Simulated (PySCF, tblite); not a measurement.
**C₆H₈BF₃: geometry, infrared bands and NMR shifts**

What infrared bands and NMR shifts should C₆H₈BF₃ (`C=C1C[C@H]1BCC(F)(F)F`) show?

Computed with tblite 0.8.0 and PySCF 2.14.0, with density-fitted response routines of our own, on a single molecule in the gas phase. Atoms count from 0, in the outputs and in this text.

## (1) Starting geometry

18 atoms, charge 0, multiplicity 1; geometry from: force field or distance geometry start.

Bonds of the start (Å): C0–C1 1.30, C1–C2 1.51, C2–C3 1.50, C3–B4 1.56, B4–C5 1.59, C5–C6 1.51, C6–F7 1.37, C6–F8 1.39, C6–F9 1.37, C3–C1 1.49, C0–H10 1.09, C0–H11 1.08, C2–H12 1.13, C2–H13 1.11, C3–H14 1.12, B4–H15 1.17, C5–H16 1.10, C5–H17 1.12.

## (2) Geometry optimisation with GFN2-xTB

Job settings and geometry (Å):

```
{"job": {"kind": "relax", "xc": "GFN2-xTB", "basis": "xTB"}, "charge": 0, "multiplicity": 1}
C     -2.586800     0.824800    -0.771800
C     -2.003000     0.044000     0.094700
C     -1.953300    -1.155400     1.004700
C     -0.776100    -0.224200     0.896700
B      0.495600    -0.659500     0.096700
C      1.461300     0.518700    -0.353700
C      2.919900     0.184300    -0.149300
F      3.172300    -0.073300     1.175100
F      3.311900    -0.899700    -0.922400
F      3.647900     1.281000    -0.542300
H     -3.593400     0.682800    -1.155800
H     -2.051400     1.692900    -1.141400
H     -2.533500    -1.049800     1.963300
H     -1.909800    -2.165500     0.555700
H     -0.583500     0.449600     1.771100
H      0.429800    -1.617100    -0.578000
H      1.258100     1.428100     0.229600
H      1.285400     0.744600    -1.434000
```

Launch:

```sh
> OMP_NUM_THREADS=1 python probes_run.py task.json out
```

This one command runs all jobs of the session in turn.

The log of the run:

```text
step      E/eV     max force
  0    -878.43490    1.799
  1    -878.66025    1.388
  2    -878.78872    1.284
  3    -878.83238    0.856
  4    -878.85345    0.366
  5    -878.86834    0.252
  6    -878.87725    0.297
  7    -878.88259    0.200
  8    -878.88589    0.190
  9    -878.88892    0.143
 10    -878.89178    0.150
 11    -878.89430    0.133
 12    -878.89605    0.087
 13    -878.89717    0.081
 14    -878.89810    0.071
 15    -878.89916    0.103
 16    -878.90034    0.108
 17    -878.90140    0.092
 18    -878.90232    0.083
 19    -878.90331    0.088
 20    -878.90451    0.106
 21    -878.90574    0.095
 22    -878.90669    0.076
 23    -878.90739    0.086
 24    -878.90815    0.108
 25    -878.90916    0.114
 26    -878.91039    0.092
 27    -878.91185    0.118
 28    -878.91373    0.124
 29    -878.91613    0.155
 30    -878.91872    0.165
 31    -878.92094    0.103
 32    -878.92275    0.097
 33    -878.92479    0.114
 34    -878.92786    0.180
 35    -878.93200    0.202
 36    -878.93649    0.199
 37    -878.94063    0.161
 38    -878.94459    0.146
 39    -878.94859    0.171
 40    -878.95202    0.144
 41    -878.95307    0.169
 42    -878.95643    0.125
 43    -878.95827    0.116
 44    -878.96185    0.106
 45    -878.96387    0.092
 46    -878.96579    0.090
 47    -878.96727    0.088
 48    -878.96888    0.073
 49    -878.97027    0.082
 50    -878.97119    0.069
 51    -878.97186    0.055
 52    -878.97235    0.045
 53    -878.97295    0.049
 54    -878.97342    0.050
 55    -878.97391    0.041
 56    -878.97423    0.040
 57    -878.97450    0.036
 58    -878.97479    0.041
 59    -878.97520    0.045
 60    -878.97573    0.049
 61    -878.97637    0.058
 62    -878.97706    0.078
 63    -878.97782    0.072
 64    -878.97865    0.060
 65    -878.97951    0.064
 66    -878.98034    0.059
 67    -878.98112    0.059
 68    -878.98184    0.077
 69    -878.98253    0.074
 70    -878.98315    0.065
 71    -878.98356    0.089
 72    -878.98411    0.060
 73    -878.98453    0.044
 74    -878.98486    0.041
 75    -878.98511    0.037
 76    -878.98547    0.045
 77    -878.98582    0.043
 78    -878.98613    0.039
 79    -878.98636    0.038
 80    -878.98655    0.033
 81    -878.98677    0.035
 82    -878.98701    0.038
 83    -878.98726    0.037
 84    -878.98745    0.033
 85    -878.98762    0.024
 86    -878.98780    0.030
 87    -878.98800    0.031
 88    -878.98817    0.034
 89    -878.98828    0.021
 90    -878.98834    0.017
 91    -878.98839    0.018
 92    -878.98843    0.018
 93    -878.98849    0.020
 94    -878.98860    0.020
 95    -878.98873    0.028
 96    -878.98888    0.029
 97    -878.98902    0.027
 98    -878.98912    0.025
 99    -878.98921    0.024
100    -878.98928    0.022
101    -878.98935    0.019
102    -878.98944    0.023
103    -878.98952    0.025
104    -878.98956    0.017
105    -878.98960    0.016
106    -878.98963    0.020
107    -878.98967    0.018
108    -878.98973    0.025
109    -878.98979    0.017
110    -878.98984    0.016
111    -878.98988    0.017
112    -878.98995    0.022
113    -878.99004    0.022
114    -878.99013    0.018
115    -878.99021    0.019
116    -878.99028    0.023
117    -878.99037    0.023
118    -878.99048    0.022
119    -878.99059    0.024
120    -878.99065    0.018
121    -878.99070    0.016
122    -878.99076    0.015
123    -878.99085    0.022
124    -878.99095    0.024
125    -878.99103    0.023
126    -878.99110    0.022
127    -878.99116    0.023
128    -878.99126    0.022
129    -878.99140    0.031
130    -878.99156    0.036
131    -878.99173    0.032
132    -878.99195    0.044
133    -878.99189    0.095
134    -878.99235    0.044
135    -878.99260    0.049
136    -878.99269    0.115
137    -878.99338    0.052
138    -878.99368    0.050
139    -878.99039    0.260
140    -878.99405    0.040
141    -878.99430    0.032
142    -878.99181    0.230
143    -878.99481    0.022
144    -878.99508    0.021
145    -878.99460    0.139
146    -878.99554    0.024
147    -878.99571    0.023
148    -878.99581    0.081
149    -878.99603    0.030
150    -878.99613    0.020
151    -878.99640    0.028
152    -878.99654    0.033
153    -878.99681    0.037
154    -878.99720    0.035
155    -878.99776    0.043
156    -878.99819    0.054
157    -878.99852    0.060
158    -878.99886    0.042
159    -878.99910    0.033
160    -878.99933    0.027
161    -878.99963    0.027
162    -878.99985    0.042
163    -879.00008    0.041
164    -879.00043    0.055
165    -879.00081    0.082
166    -879.00125    0.119
167    -879.00169    0.070
168    -879.00229    0.050
169    -879.00267    0.039
170    -879.00291    0.035
171    -879.00314    0.034
172    -879.00328    0.027
173    -879.00337    0.020
174    -879.00344    0.021
175    -879.00349    0.010
176    -879.00352    0.013
177    -879.00356    0.014
178    -879.00359    0.017
179    -879.00361    0.013
180    -879.00362    0.009
```

Along the way: (not every step is listed)

```csv
step,energy from step 0 (eV),largest force (eV/Å)
0,0.0000,1.7987
1,-0.2254,1.3884
2,-0.3538,1.2836
3,-0.3975,0.8562
4,-0.4185,0.3655
5,-0.4334,0.2522
6,-0.4424,0.2967
7,-0.4477,0.1999
8,-0.4510,0.1898
24,-0.4733,0.1082
40,-0.5171,0.1435
56,-0.5393,0.0400
72,-0.5492,0.0602
88,-0.5533,0.0341
104,-0.5547,0.0166
120,-0.5557,0.0178
136,-0.5578,0.1153
152,-0.5616,0.0326
168,-0.5674,0.0498
175,-0.5686,0.0102
176,-0.5686,0.0135
177,-0.5687,0.0139
178,-0.5687,0.0172
179,-0.5687,0.0135
180,-0.5687,0.0092
```

Close pairs (by a distance rule), those that changed most:

```csv
bond,before (Å),after (Å),change (Å)
C1–C2,1.506,1.444,-0.063
C2–H12,1.125,1.081,-0.045
C6–F8,1.388,1.344,-0.044
C2–C3,1.505,1.545,+0.040
C3–H14,1.121,1.087,-0.034
C3–B4,1.564,1.531,-0.033
C6–F7,1.373,1.344,-0.029
C2–H13,1.106,1.080,-0.026
```

The final coordinates are the input of the step that follows.

## (3) Vibrational analysis with GFN2-xTB

Job settings and geometry (Å):

```
{"job": {"kind": "ir", "xc": "GFN2-xTB", "basis": "xTB"}, "charge": 0, "multiplicity": 1}
C     -2.828544     0.291316    -1.078743
C     -2.138758    -0.037411    -0.020562
C     -1.973941    -0.788826     1.201229
C     -0.875998     0.196987     0.744080
B      0.432359    -0.320623     0.139315
C      1.722214     0.609385     0.184900
C      2.952019    -0.005341    -0.432359
F      3.327866    -1.141858     0.178440
F      2.790704    -0.307623    -1.731510
F      4.024236     0.812963    -0.376504
H     -3.799321    -0.136974    -1.268800
H     -2.462580     1.002527    -1.800477
H     -2.551975    -0.514482     2.072219
H     -1.749587    -1.843735     1.137578
H     -0.868977     1.137986     1.287500
H      0.477565    -1.372190    -0.370033
H      1.978510     0.875112     1.213322
H      1.535449     1.549104    -0.340533
```

The log of the run:

```text
mode    cm-1     km/mol
  1      14.6      1.14
  2      36.0      0.08
  3      83.2      2.44
  4      95.5      1.92
  5     183.2      0.29
  6     230.8      0.61
  7     271.3      3.10
  8     311.9      2.44
  9     335.9      3.18
 10     380.4      1.99
 11     397.9      4.09
 12     464.0      7.29
 13     500.9      7.38
 14     576.9      8.02
 15     580.5     36.34
 16     654.9      3.50
 17     768.0      1.34
 18     817.9     43.32
 19     820.4     27.59
 20     857.7     11.09
 21     877.3     30.34
 22     935.6     23.73
 23     957.3      4.99
 24     975.5     12.54
 25     988.6    252.69
 26    1015.6    348.16
 27    1039.4      4.13
 28    1045.9     11.69
 29    1072.0    115.06
 30    1087.1     25.62
 31    1102.4     12.92
 32    1164.4     32.15
 33    1174.8    123.20
 34    1194.4    188.37
 35    1269.9    101.49
 36    1309.4    227.18
 37    1406.8      2.32
 38    1415.7     19.39
 39    1433.0      4.96
 40    1890.1     70.49
 41    2663.4     84.07
 42    2975.0      5.91
 43    2989.8      4.06
 44    3010.5     39.55
 45    3071.9     19.02
 46    3080.9     19.42
 47    3087.9     13.99
 48    3107.3     26.29
```

The strongest bands and the atoms that carry them (share of the mass-weighted mode):

```csv
cm⁻¹,km/mol,atoms
989,252.7,"C6 33 %, H17 19 %, H16 19 %, F7 11 %"
1016,348.2,"C6 55 %, F9 17 %"
1072,115.1,"C1 31 %, H11 17 %, H10 16 %, C3 14 %"
1175,123.2,"C6 38 %, H17 28 %, H16 24 %"
1194,188.4,C6 67 %
1270,101.5,"C5 30 %, H16 20 %, H17 18 %, H14 12 %"
1309,227.2,"C3 33 %, H14 21 %, B4 19 %"
2663,84.1,H15 92 %
```

## (4) NMR shieldings: PBE0/pcSseg-1

Settings changed since step 3:

```diff
@@ -1,2 +1,2 @@
-{"job": {"kind": "ir", "xc": "GFN2-xTB", "basis": "xTB"}, "charge": 0, "multiplicity": 1}
+{"job": {"kind": "nmr", "xc": "PBE0", "basis": "pcSseg-1"}, "charge": 0, "multiplicity": 1}
 C     -2.828544     0.291316    -1.078743
```

Level: GIAO PBE0/pcSseg-1 NMR shielding, non-relativistic, gas phase.

The log of the run:

```text
coarse grid: 15824 points
cycle   1  E = -556.9048210041  dE =  1.540e+00  |g| = 9.115e-01  |ddm| = 3.803e+00
cycle   2  E = -556.7958707679  dE =  1.090e-01  |g| = 1.285e+00  |ddm| = 1.116e+00
cycle   3  E = -557.0539639961  dE = -2.581e-01  |g| = 8.182e-02  |ddm| = 6.361e-01
cycle   4  E = -557.0551873661  dE = -1.223e-03  |g| = 3.669e-02  |ddm| = 8.695e-02
cycle   5  E = -557.0554800823  dE = -2.927e-04  |g| = 5.936e-03  |ddm| = 3.002e-02
cycle   6  E = -557.0554863120  dE = -6.230e-06  |g| = 3.200e-03  |ddm| = 8.431e-03
cycle   7  E = -557.0554887755  dE = -2.464e-06  |g| = 7.665e-04  |ddm| = 3.078e-03
final grid: 156248 points
cycle   8  E = -557.1326061948  dE = -6.129e-05  |g| = 9.078e-03  |ddm| = 3.386e-02
cycle   9  E = -557.1325964357  dE =  9.759e-06  |g| = 1.173e-02  |ddm| = 1.615e-02
cycle  10  E = -557.1326251806  dE = -2.874e-05  |g| = 1.535e-03  |ddm| = 8.906e-03
cycle  11  E = -557.1326256924  dE = -5.117e-07  |g| = 3.820e-04  |ddm| = 1.312e-03
cycle  12  E = -557.1326257240  dE = -3.162e-08  |g| = 1.656e-04  |ddm| = 3.712e-04
cycle  13  E = -557.1326257292  dE = -5.264e-09  |g| = 2.508e-05  |ddm| = 1.291e-04
cycle  14  E = -557.1326257294  dE = -1.337e-10  |g| = 5.820e-06  |ddm| = 2.509e-05
converged SCF energy = -557.1326257294

GIAO shielding tensors (ppm)
atom      isotropic    diamagn.    paramagn.     s11        s22        s33       span
  0 C       76.748     254.974    -178.226    -22.941     86.018    167.167    190.108
  1 C       43.739     264.155    -220.417    -42.198      0.018    173.395    215.592
  2 C      168.335     255.448     -87.113    146.394    166.513    192.098     45.704
  3 C      161.458     251.060     -89.602    109.854    163.429    211.091    101.237
  4 B       20.525     191.190    -170.664    -49.318     -6.979    117.873    167.191
  5 C      147.783     256.451    -108.668    128.244    143.684    171.421     43.177
  6 C       49.051     244.556    -195.504     40.917     49.862     56.374     15.457
  7 F      251.155     474.101    -222.946    163.730    248.870    340.864    177.135
  8 F      251.384     475.821    -224.438    164.453    249.492    340.206    175.754
  9 F      243.783     468.336    -224.554    155.312    234.562    341.473    186.160
 10 H       25.819      27.091      -1.272     23.607     23.934     29.918      6.311
 11 H       25.994      32.896      -6.901     23.749     23.880     30.353      6.605
 12 H       29.771      30.408      -0.638     24.876     26.271     38.164     13.287
 13 H       29.849      31.629      -1.780     24.859     27.103     37.585     12.726
 14 H       30.040      33.084      -3.045     24.465     29.093     36.561     12.095
 15 H       24.910      32.014      -7.104     18.006     26.303     30.420     12.414
 16 H       29.330      31.248      -1.918     24.973     30.106     32.912      7.939
 17 H       29.452      32.639      -3.187     25.120     30.060     33.176      8.057
```

Wall time 36 s (1 thread of Arm Neoverse V1, shared host); peak memory 0.93 GiB.

Shifts follow as δ = σ(reference) − σ, with reference shieldings (ppm) from runs at the same level and on the same kind of geometry: 1H TMS 31.72, 13C TMS 186.9, 19F CFCl3 170.9, 11B BF3·OEt2 100.1. The references are single molecules in the gas phase, so shifts against H2O, NH3, PH3, H3PO4 or CFCl3 are not on the usual liquid scales and can be off by tens of ppm. Atoms listed in one row are averaged.

```csv
atoms,environment,σ (ppm),δ (ppm),δ scaled to CDCl3
C1,fully substituted alkene carbon,43.7,143.2,137.8
C6,CF3 carbon,49.1,137.9,132.6
C0,terminal =CH2 carbon,76.7,110.2,105.6
C5,sp3 CH2 bonded to B,147.8,39.1,36.3
C3,three-membered-ring carbon,161.5,25.5,22.9
C2,three-membered-ring carbon,168.3,18.6,16.2
H15,hydrogen on a boron bonded to 2 C,24.91,6.81,–
H10,hydrogen on a terminal =CH2 carbon,25.82,5.90,5.67
H11,hydrogen on a terminal =CH2 carbon,25.99,5.72,5.50
H16,hydrogen on an sp3 CH2 bonded to B,29.33,2.39,2.36
H17,hydrogen on an sp3 CH2 bonded to B,29.45,2.26,2.24
H12,hydrogen on a three-membered-ring carbon,29.77,1.95,1.94
H13,hydrogen on a three-membered-ring carbon,29.85,1.87,1.87
H14,hydrogen on a three-membered-ring carbon,30.04,1.68,1.69
B4,"boron bonded to 2 C, H",20.5,79.5,–
"F7, F8, F9",fluorine of a CF3 group,248.8,-77.8,–
```


Charges from the same density, by scheme (e):

```csv
atoms,Mulliken,IAO,Hirshfeld,ESP fit
C0,-0.09,-0.33,-0.10,-0.61
C1,-0.23,0.05,0.01,0.25
C2,-0.12,-0.27,-0.07,-0.38
C3,-0.46,-0.29,-0.12,-0.35
B4,0.45,0.18,0.17,0.56
C5,-0.54,-0.46,-0.16,-0.72
C6,0.78,0.81,0.26,0.78
"F7, F8, F9",-0.28,-0.29,-0.10,-0.25
```

Mayer bond orders: C0–C1 2.06, C1–C2 0.97, C2–C3 0.93, C3–B4 0.99, B4–C5 0.92, C5–C6 1.06, C6–F7 0.99, C6–F8 0.99, C6–F9 0.99, C3–C1 0.86.

Ring of atoms C1, C2, C3: NICS(0) -31.3, NICS(1) -7.0, NICS(1)zz -19.7 ppm (means of both faces).

In rings of three or four atoms NICS is ruled by the nearby σ bonds, so it says little on aromaticity.

## (5) Outcome

```
                                                                 quantity                                               value
                                strongest single infrared mode (GFN2-xTB)                               1016 cm⁻¹, 348 km/mol
                                             zero-point energy (GFN2-xTB)                                       79.7 kcal/mol
                                   13C shifts against TMS (PBE0/pcSseg-1)           143.2, 137.9, 110.2, 39.1, 25.5, 18.6 ppm
                                    1H shifts against TMS (PBE0/pcSseg-1)  6.81, 5.90, 5.72, 2.39, 2.26, 1.95, 1.87, 1.68 ppm
                              11B shifts against BF3·OEt2 (PBE0/pcSseg-1)                                            79.5 ppm
19F shifts against CFCl3 (PBE0/pcSseg-1, means over atoms taken as alike)                                           -77.8 ppm
```

What this shows: The optimisation took 180 steps and gained 0.569 eV; among the close pairs (by a distance rule), C1–C2 changed most, from 1.506 to 1.444 Å. No mode is imaginary among the 48: a minimum at this level. The strongest single mode, at 1016 cm⁻¹, moves mainly C6. GFN2-xTB is a fitted tight-binding method: band positions and strengths are rough. Its intensities can rank the bands wrongly. C1 (fully substituted alkene carbon) lies farthest downfield among carbon, at 143.2 ppm; the olefinic region. At PBE0/pcSseg-1: Shielding is most anisotropic at C1 (span 216 ppm, paramagnetic term -220 ppm).
